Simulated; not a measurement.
# Ta2Si: the cost of one run

Method: DFT PBEsol, scalar-relativistic, plane waves, PAW.

2 further runs of the same task are left out: 2 set aside as unsound or not needed.

## (1) Starting point

It takes space group I4/mcm (No. 140, tetragonal). Conventional cell: a = 6.137 Å, b = 6.137 Å, c = 5.040 Å, α = 90.00°, β = 90.00°, γ = 90.00°. Ta (site symmetry m2m) is surrounded by 4 Si at 2.62 Å and 3 Ta at 2.83 to 2.94 Å. Si (site symmetry 422) has 2 Si at 2.52 Å and 8 Ta at 2.62 Å as nearest neighbours.

Structure file:

```
CELL_PARAMETERS angstrom
-3.06838 3.06838 2.51990
3.06838 -3.06838 2.51990
3.06838 3.06838 -2.51990
ATOMIC_POSITIONS crystal
Ta 0.66307 0.83693 0.50000
Ta 0.83693 0.33693 0.17387
Ta 0.33693 0.16307 0.50000
Ta 0.16307 0.66307 0.82613
Si 0.25000 0.25000 0.00000
Si 0.75000 0.75000 0.00000
```

It goes back to an entry of the Materials Project, which need not be the stable form.

This cell was relaxed beforehand with the same method: volume 15.82 Å³/atom, gap on the mesh none (metal).

The other end member, SiW2, was computed beforehand with the same settings: E(σ→0) = -42270.3795 eV for 6 atoms, gap none (metal).

## (2) The supercell

All compositions use one supercell of 12 atoms, with rows 1 1 0; 0 1 1; 1 0 1 in vectors of the cell above. It holds 8 Ta sites. Each start interpolates cell and positions linearly between the end members.

## (3) End member Ta2Si in the supercell

The input, input.yaml:

```yaml
crystal:
  lattice:
    - [0.0, 0.0, 5.039798724]
    - [6.1367534389, 0.0, 0.0]
    - [0.0, 6.1367534389, 0.0]
  atoms:
    - { symbol: Ta, position: [0.5, 0.3369338061, 0.1630661939] }
    - { symbol: Ta, position: [0.0, 0.8369338061, 0.6630661939] }
    - { symbol: Ta, position: [0.5, 0.8369338061, 0.3369338061] }
    - { symbol: Ta, position: [0.0, 0.3369338061, 0.8369338061] }
    - { symbol: Ta, position: [0.0, 0.1630661939, 0.3369338061] }
    - { symbol: Ta, position: [0.5, 0.6630661939, 0.8369338061] }
    - { symbol: Ta, position: [0.0, 0.6630661939, 0.1630661939] }
    - { symbol: Ta, position: [0.5, 0.1630661939, 0.6630661939] }
    - { symbol: Si, position: [0.25, 0.0, 0.0] }
    - { symbol: Si, position: [0.75, 0.5, 0.5] }
    - { symbol: Si, position: [0.75, 0.0, 0.0] }
    - { symbol: Si, position: [0.25, 0.5, 0.5] }
basis:
  ecutwfc: 420
kpoints:
  mp_grid: { grid: [8, 6, 6] }
hamiltonian:
  xc: pbesol
scf:
  occupations: { method: gaussian, width: 0.1 }
output:
  forces: true
  stress: true
  eigenvalues: true
relax:
  adjacent_minimum: "off"
  f_tol: 0.015
  max_steps: 60
  cell: { stress_tol: 0.15 }
```

Command:

```bash
$ dft run input.yaml --threads 2 --pin off --max-ram 5120MiB --backend cpu --events-out ev --progress --plain --runs-dir out
```

Q: Estimate wall time and peak memory on 2 threads of Arm Neoverse V2, shared host.

About 52 s, with a peak of 0.81 GiB.
